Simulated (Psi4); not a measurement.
# B3N3H6 (borazine): a chain of runs, part 3 of 3

Psi4 1.11.

### Step 6. The doublet anion: a geometry optimisation at UB3LYP/def2-SVPD (density fitting) (run 5)

Input file job.dat:

```
memory 1600 MB

molecule geom {
  -1 2
  B     -0.728997    -1.228948     0.254850
  N      0.526697    -0.961176     0.887564
  B      1.271021     0.239730     0.658576
  N      0.708417     1.194235    -0.247589
  B     -0.542027     0.989195    -0.913326
  N     -1.235148    -0.232940    -0.639904
  H     -1.332967    -2.247233     0.466052
  H      0.904190    -1.650144     1.523752
  H      2.324127     0.438235     1.204289
  H      1.216130     2.050153    -0.425099
  H     -0.991149     1.808797    -1.670136
  H     -2.120385    -0.399922    -1.098563
  symmetry c1
}

set globals {
  reference uks
  geom_maxiter 50
}

E, wfn = opt('b3lyp/def2-SVPD', return_wfn=True)
```

The run is started by

```
$ psi4 job.dat job.out -n 1
```

job.out:

```text
Psi4 1.11 release

gradient() will perform analytic gradient computation.

   => Loading Basis Set <=

    Name: DEF2-SVPD
    Role: ORBITAL
    Keyword: BASIS

         ---------------------------------------------------------
                                   SCF
                              UKS Reference
                        1 Threads,   1525 MiB Core
         ---------------------------------------------------------

  ==> Geometry <==

    Molecular point group: c1
    Full point group: C1

    Geometry (in Angstrom), charge = -1, multiplicity = 2:

       Center              X                  Y                   Z               Mass
    ------------   -----------------  -----------------  -----------------  -----------------
         B           -0.728990049746    -1.228964011276     0.254820494123    11.009305360000
         N            0.526703950254    -0.961192011276     0.887534494123    14.003074004430
         B            1.271027950254     0.239713988724     0.658546494123    11.009305360000
[... 8 lines of this table left out ...]
         H           -2.120378049746    -0.399938011276    -1.098592505877     1.007825032230

  Running in c1 symmetry.

  Rotational constants: A =      0.17546  B =      0.17544  C =      0.08772 [cm^-1]
  Rotational constants: A =   5260.07911  B =   5259.55502  C =   2629.90853 [MHz]
  Nuclear repulsion =  197.553685341518843

  Charge       = -1
  Multiplicity = 2
  Electrons    = 43
  Nalpha       = 22
  Nbeta        = 21

  ==> Algorithm <==

  SCF Algorithm Type is DF.
  DIIS enabled.
  MOM disabled.
  Fractional occupation disabled.
  Guess Type is SAD.
  Energy threshold   = 1.00e-08
  Density threshold  = 1.00e-08
  Integral threshold = 1.00e-12

  ==> Primary Basis <==

  Basis Set: DEF2-SVPD
    Blend: DEF2-SVPD
    Number of shells: 72
    Number of basis functions: 168
    Number of Cartesian functions: 180
    Spherical Harmonics?: true
    Max angular momentum: 2

  ==> DFT Potential <==

   => LibXC <=

    Version 7.1.2

   => Composite Functional: B3LYP <=

    B3LYP Hyb-GGA Exchange-Correlation Functional

    Deriv               =              1
    GGA                 =           TRUE
    Meta                =          FALSE

    Exchange Hybrid     =           TRUE
    MP2 Hybrid          =          FALSE

   => Exchange Functionals <=

    0.0800   Slater exchange
    0.7200         Becke 88

   => Exact (HF) Exchange <=

    0.2000               HF

   => Correlation Functionals <=

    0.1900   Vosko, Wilk & Nusair (VWN5_RPA)
    0.8100   Lee, Yang & Parr

   => LibXC Density Thresholds  <==

    XC_HYB_GGA_XC_B3LYP:  1.00E-15

   => Molecular Quadrature <=

    Radial Scheme          =       TREUTLER
    Pruning Scheme         =           NONE
    Nuclear Scheme         =       TREUTLER

    Blocking Scheme        =         OCTREE
    BS radius alpha        =              1
    Pruning alpha          =              1
    Radial Points          =             75
    Spherical Points       =            302
    Total Points           =         256223
    Total Blocks           =           1939
    Max Points             =            256
    Max Functions          =            168
    Weights Tolerance      =       1.00E-15

   => Loading Basis Set <=

    Name: (DEF2-SVPD AUX)
    Role: JKFIT
    Keyword: DF_BASIS_SCF

  ==> Integral Setup <==

  DFHelper Memory: AOs need 0.126 GiB; user supplied 0.126 GiB.
  SCF_SUBTYPE=INCORE selected. In-core MEM_DF algorithm will be used.
  Using in-core AOs.

  ==> MemDFJK: Density-Fitted J/K Matrices <==

    J tasked:                   Yes
    K tasked:                   Yes
    wK tasked:                   No
    Memory [MiB]:               129
    Algorithm:                 Core
    Schwarz Cutoff:           1E-12
    Mask sparsity (%):       0.4819
    Fitting Condition:        1E-10

   => Auxiliary Basis Set <=

  Basis Set: (DEF2-SVPD AUX)
    Blend: DEF2-UNIVERSAL-JKFIT
    Number of shells: 186
    Number of basis functions: 564
    Number of Cartesian functions: 666
    Spherical Harmonics?: true
    Max angular momentum: 4

  Cached 50.0% of DFT collocation blocks in 0.538 [GiB].

  Minimum eigenvalue in the overlap matrix is 1.8688980943E-05.
  Reciprocal condition number of the overlap matrix is 1.6702601969E-06.
    Using symmetric orthogonalization.

  ==> Pre-Iterations <==

  SCF Guess: Superposition of Atomic Densities via on-the-fly atomic UHF (no occupation information).

   -------------------------
    Irrep   Nso     Nmo
   -------------------------
     A        168     168
   -------------------------
    Total     168     168
   -------------------------

  ==> Iterations <==

                           Total Energy        Delta E     RMS |[F,P]|

   @DF-UKS iter SAD:  -241.77308637139998   -2.41773e+02   0.00000e+00
[... 1 line left out ...]
   @DF-UKS iter   2:  -238.03146475892038    3.61365e+00   1.61201e-02 ADIIS/DIIS
[... 1 line left out ...]
   @DF-UKS iter   4:  -242.40332600086407    2.48927e-02   1.79234e-03 ADIIS/DIIS
[... 1 line left out ...]
   @DF-UKS iter   6:  -242.47428371235890   -7.67093e-03   3.64962e-04 ADIIS/DIIS
[... 1 line left out ...]
   @DF-UKS iter   8:  -242.47761332293490   -4.67012e-04   5.75980e-05 DIIS
[... 1 line left out ...]
   @DF-UKS iter  10:  -242.47773447236136   -2.59888e-05   1.27208e-05 DIIS
[... 1 line left out ...]
   @DF-UKS iter  12:  -242.47774481668759   -1.51521e-06   1.18902e-06 DIIS
[... 1 line left out ...]
   @DF-UKS iter  14:  -242.47774497129711   -5.50539e-08   2.13204e-07 DIIS
[... 1 line left out ...]
   @DF-UKS iter  16:  -242.47774497730228   -2.09241e-10   2.41649e-08 DIIS
[... 1 line left out ...]
   @DF-UKS iter  18:  -242.47774497733647   -3.95062e-12   3.52802e-09 DIIS
[... 9 lines left out ...]
   @Spin Contamination Metric:   1.091330792E-04
[... 1 line left out ...]
   @S^2 Observed:                7.501091331E-01
[... 1 line left out ...]
   @S   Observed:                5.000000000E-01
[... 48 lines left out ...]
  @DF-UKS Final Energy:  -242.47774497733647
[... 4 lines left out ...]
    One-Electron Energy =                -724.0691107503032526
[... 1 line left out ...]
    DFT Exchange-Correlation Energy =     -28.6386976373640714
[... 1 line left out ...]
    VV10 Nonlocal Energy =                  0.0000000000000000
[... 24 lines left out ...]
 Dipole X            :         -0.0001052           -0.0000285           -0.0001337
[... 1 line left out ...]
 Dipole Z            :         -0.0000657            0.0000997            0.0000339
[... 121 lines left out ...]
	                                 ==> Convergence Check <==
[... 6 lines left out ...]
	   Step    Total Energy     Delta E     Max Force     RMS Force      Max Disp      RMS Disp   ~
[... 82 lines left out ...]
    Weights Tolerance      =       1.00E-15
[... 52 lines left out ...]
   @DF-UKS iter   0:  -242.47500909944753   -2.42475e+02   3.06432e-04
[... 1 line left out ...]
   @DF-UKS iter   2:  -242.47803897351145   -9.26684e-06   5.68693e-05 DIIS
[... 1 line left out ...]
   @DF-UKS iter   4:  -242.47808724278207   -2.11168e-07   1.91083e-06 DIIS
[... 1 line left out ...]
   @DF-UKS iter   6:  -242.47808733047211   -2.03391e-08   1.32392e-07 DIIS
[... 1 line left out ...]
   @DF-UKS iter   8:  -242.47808733199443   -2.29903e-10   2.70898e-08 DIIS
[... 1 line left out ...]
  Energy and wave function converged.
[... 9 lines left out ...]
   @S^2 Expected:                7.500000000E-01
[... 1 line left out ...]
   @S   Expected:                5.000000000E-01
[... 2 lines left out ...]
    Final Occupation by Irrep:
[... 10 lines left out ...]
    Nuclear Repulsion Energy =            197.6931123370324315
[... 1 line left out ...]
    Two-Electron Energy =                 312.8409605728879228
[... 1 line left out ...]
    Empirical Dispersion Energy =           0.0000000000000000
[... 1 line left out ...]
    Total Energy =                       -242.4780873320297587
[... 24 lines left out ...]
 Dipole Y            :          0.0007480           -0.0002800            0.0004680
[... 43 lines left out ...]
    Weights Tolerance      =       1.00E-15
[... 49 lines left out ...]
	Measures of convergence in internal coordinates in au.
[... 6 lines left out ...]
	  Convergence Criteria     1.00e-06 *    3.00e-04 *             o    1.20e-03 *             o
[... 89 lines left out ...]
                           Total Energy        Delta E     RMS |[F,P]|
[... 2 lines left out ...]
   @DF-UKS iter   1:  -242.47809512063921    3.86190e-04   9.24372e-06 DIIS
[... 1 line left out ...]
   @DF-UKS iter   3:  -242.47809659173157   -1.92758e-06   1.86264e-06 DIIS
[... 1 line left out ...]
   @DF-UKS iter   5:  -242.47809663509065   -3.08449e-09   9.75473e-08 DIIS
[... 1 line left out ...]
   @DF-UKS iter   7:  -242.47809663554179   -1.99009e-10   8.65594e-09 DIIS
[... 9 lines left out ...]
   @Spin Contamination Metric:   1.180185999E-04
[... 1 line left out ...]
   @S^2 Observed:                7.501180186E-01
[... 1 line left out ...]
   @S   Observed:                5.000000000E-01
[... 41 lines left out ...]
    Final Occupation by Irrep:
              A
    DOCC [    21 ]
    SOCC [     1 ]
    NA   [    22 ]
    NB   [    21 ]

  @DF-UKS Final Energy:  -242.47809663554179

   => Energetics <=

    Nuclear Repulsion Energy =            197.6877562846900389
    One-Electron Energy =                -724.3621090993417511
    Two-Electron Energy =                 312.8350814549537517
    DFT Exchange-Correlation Energy =     -28.6388252758438675
    Empirical Dispersion Energy =           0.0000000000000000
    VV10 Nonlocal Energy =                  0.0000000000000000
    Total Energy =                       -242.4780966355417888

  UHF NO Occupations:
  HONO-2 :   20  A 1.9999821
  HONO-1 :   21  A 1.9999821
  HONO-0 :   22  A 1.0000000
  LUNO+0 :   23  A 0.0000179
  LUNO+1 :   24  A 0.0000179
  LUNO+2 :   25  A 0.0000051
  LUNO+3 :   26  A 0.0000034

Computation Completed

Properties will be evaluated at   0.000000,   0.000000,   0.000000 [a0]

Properties computed using the SCF density matrix

 Multipole Moments:

 ------------------------------------------------------------------------------------
     Multipole            Electronic (a.u.)      Nuclear  (a.u.)        Total (a.u.)
 ------------------------------------------------------------------------------------

 L = 1.  Multiply by 2.5417464519 to convert [e a0] to [Debye]
 Dipole X            :          0.0005223           -0.0002495            0.0002729
 Dipole Y            :          0.0003245            0.0001063            0.0004308
 Dipole Z            :          0.0000399           -0.0000922           -0.0000523
 Magnitude           :                                                    0.0005126

 ------------------------------------------------------------------------------------

	total time  =         14 seconds =       0.23 minutes

         ------------------------------------------------------------
                                   SCF GRAD
         ------------------------------------------------------------

  ==> Geometry <==

    Molecular point group: c1
    Full point group: C1

    Geometry (in Angstrom), charge = -1, multiplicity = 2:

       Center              X                  Y                   Z               Mass
    ------------   -----------------  -----------------  -----------------  -----------------
         B           -0.725275258320    -1.222680857484     0.253539278044    11.009305360000
         N            0.527547332161    -0.962845238208     0.889023952902    14.003074004430
         B            1.264515921980     0.238497562201     0.655166550249    11.009305360000
[... 8 lines of this table left out ...]
         H           -2.130305185442    -0.401781446432    -1.103758914092     1.007825032230

  Nuclear repulsion =  197.687756284690039

   => Molecular Quadrature <=

    Radial Scheme          =       TREUTLER
    Pruning Scheme         =           NONE
    Nuclear Scheme         =       TREUTLER

    Blocking Scheme        =         OCTREE
    BS radius alpha        =              1
    Pruning alpha          =              1
    Radial Points          =             75
    Spherical Points       =            302
    Total Points           =         256329
    Total Blocks           =           1916
    Max Points             =            256
    Max Functions          =            168
    Weights Tolerance      =       1.00E-15

  -Total Gradient:
     Atom            X                  Y                   Z
    ------   -----------------  -----------------  -----------------
       1       -0.000118101103    -0.000186872543     0.000030411081
       2       -0.000115819834     0.000157917502    -0.000161710794
       3        0.000202792512     0.000046452528     0.000095702590
[... 8 lines of this table left out ...]
      12       -0.000091607198    -0.000015007077    -0.000048517430

	total time  =          4 seconds =       0.07 minutes

    			-----------------------------------------

    			 OPTKING 3.0: for geometry optimizations

    			        with contributions from

    			-----------------------------------------

	                            ===> Fragment 1 <==

	 Z (Atomic Numbers)          Masses                          Geom
	       5.000000            11.009305         -1.37057160 -2.31053196  0.47911980
	       7.000000            14.003074          0.99691998 -1.81951380  1.68001179
	       5.000000            11.009305          2.38958877  0.45069507  1.23808535
[... 8 lines of this table left out ...]
	       1.000000             1.007825         -4.02569336 -0.75925690 -2.08580206

	 - Coordinate -           - BOHR/RAD -       - ANG/DEG -
	 R(1,2)           =         2.699677           1.428608
	 R(1,6)           =         2.699616           1.428575
	 R(1,7)           =         2.267067           1.199680
[... 50 lines of this table left out ...]
	 D(11,5,6,12)     =         0.000023           0.001324

	        --- Internal Coordinate Step in ANG or DEG, aJ/ANG or AJ/DEG ---
	-------------------------------------------------------------------------------
	           Coordinate      Previous         Force          Change          New
	           ----------      --------        ------          ------        ------
	               R(1,2)       1.42861        0.00017        0.00002       1.42863
	               R(1,6)       1.42858        0.00024        0.00004       1.42861
	               R(1,7)       1.19968        0.00059        0.00019       1.19987
[... 50 lines of this table left out ...]
	         D(11,5,6,12)       0.00132       -0.00000       -0.00132      -0.00000
	-------------------------------------------------------------------------------

	                                 ==> Convergence Check <==

	Measures of convergence in internal coordinates in au.

	Criteria marked as inactive (o), active & met (*), and active & unmet ( ).

	----------------------------------------------------------------------------------------------
	   Step    Total Energy     Delta E     Max Force     RMS Force      Max Disp      RMS Disp
	----------------------------------------------------------------------------------------------
	  Convergence Criteria     1.00e-06 *    3.00e-04 *             o    1.20e-03 *             o
	----------------------------------------------------------------------------------------------
	     3    -242.47809664   -9.30e-06      1.05e-04 *    4.41e-05 o    5.67e-04 *    2.16e-04 o  ~
	----------------------------------------------------------------------------------------------

Next Geometry in Ang
	Fragment 1 (Ang)

	    B  -0.7251749025  -1.2224586738   0.2535100894
	    N   0.5276544815  -0.9629539087   0.8891697545
	    B   1.2643337984   0.2384459588   0.6551223122
[... 8 lines of this table left out ...]
	    H  -2.1304338784  -0.4017540983  -1.1038764406

    Final optimized geometry and variables:
    Molecular point group: c1
    Full point group: C1

    Geometry (in Angstrom), charge = -1, multiplicity = 2:

    B           -0.725275258320    -1.222680857484     0.253539278044
    N            0.527547332161    -0.962845238208     0.889023952902
    B            1.264515921980     0.238497562201     0.655166550249
[... 8 lines of this table left out ...]
    H           -2.130305185442    -0.401781446432    -1.103758914092

    Psi4 run time: 0:01:15.89

[set-up sections that repeat, and orbital energies of the middle runs, are left out above]
```

The script printed:

```text
Optimizer: Optimization complete!
```

Wall time 77 s (1 thread of Intel Xeon 6975P-C (Granite Rapids), shared host); peak memory 0.97 GiB.

Step by step:

| step | energy from the first frame kept (eV) | largest force (eV/Å) |
| --- | --- | --- |
| 0 | 0.0000 | 0.3846 |
| 1 | -0.0093 | 0.0674 |
| 2 | -0.0096 | 0.0145 |

After the run. Bond lengths: B1–N2 1.429 Å, N2–B3 1.429 Å, B3–N4 1.429 Å, N4–B5 1.429 Å, B1–N6 1.429 Å, B5–N6 1.429 Å, B1–H7 1.200 Å, N2–H8 1.020 Å, B3–H9 1.200 Å, N4–H10 1.020 Å, B5–H11 1.200 Å, N6–H12 1.020 Å. Some angles: B1–N2–B3 122.2°, N2–B1–N6 117.8°, N2–B3–N4 117.8°, B3–N4–B5 122.2°, N4–B5–N6 117.8°, B1–N6–B5 122.2°, B1–N2–H8 118.9°, B3–N2–H8 118.9°, N2–B1–H7 121.1°, N6–B1–H7 121.1°.

### Step 7. Results

The summary covers parts 1 to 3.

| quantity | value |
| --- | --- |
| run 1, B3LYP/def2-SVPD: total energy at the end | -242.52438 Eh |
| run 1, B3LYP/def2-SVPD: dipole moment | 0.00 D |
| run 1, B3LYP/def2-SVPD: HOMO energy | -7.93 eV |
| run 1, B3LYP/def2-SVPD: LUMO energy | 0.03 eV |
| run 1, B3LYP/def2-SVPD: HOMO–LUMO gap | 7.96 eV |
| doublet cation, run 2: total energy | -242.15034 Eh |
| doublet cation, run 2: HOMO energy (highest over α and β) | -13.57 eV |
| doublet cation, run 2: LUMO energy (lowest over α and β) | -12.45 eV |
| doublet cation, run 2: ⟨S²⟩ | 0.763 |
| doublet cation, run 3: total energy at the end | -242.15906 Eh |
| doublet cation, run 3: HOMO energy (highest over α and β) | -13.68 eV |
| doublet cation, run 3: LUMO energy (lowest over α and β) | -11.93 eV |
| doublet cation, run 3: ⟨S²⟩ | 0.761 |
| doublet anion, run 4: total energy | -242.47774 Eh |
| doublet anion, run 4: HOMO energy (highest over α and β) | 2.40 eV |
| doublet anion, run 4: LUMO energy (lowest over α and β) | 3.27 eV |
| doublet anion, run 4: ⟨S²⟩ | 0.750 |
| doublet anion, run 5: total energy at the end | -242.47810 Eh |
| doublet anion, run 5: HOMO energy (highest over α and β) | 2.38 eV |
| doublet anion, run 5: LUMO energy (lowest over α and β) | 3.25 eV |
| doublet anion, run 5: ⟨S²⟩ | 0.750 |
| adiabatic electron affinity (to the doublet anion, no zero-point term) | -1.259 eV |
| adiabatic ionisation energy (to the doublet cation, no zero-point term) | 9.941 eV |

In words: The adiabatic electron affinity (to the doublet anion, no zero-point term) is −1.26 eV (−29 kcal/mol). A negative value puts this state of the anion above the relaxed parent: the electron is not bound at this level, and such a value depends on the basis. The adiabatic ionisation energy (to the doublet cation, no zero-point term) is 9.94 eV (229 kcal/mol). The optimisation (run 1, B3LYP/def2-SVPD) took 2 steps and changed the energy by -0.008 eV. The optimisation (doublet cation, run 3) took 5 steps and changed the energy by -0.237 eV. The HOMO (doublet anion, run 4) lies at positive energy, 2.40 eV; only total energies tell whether the electron is bound.
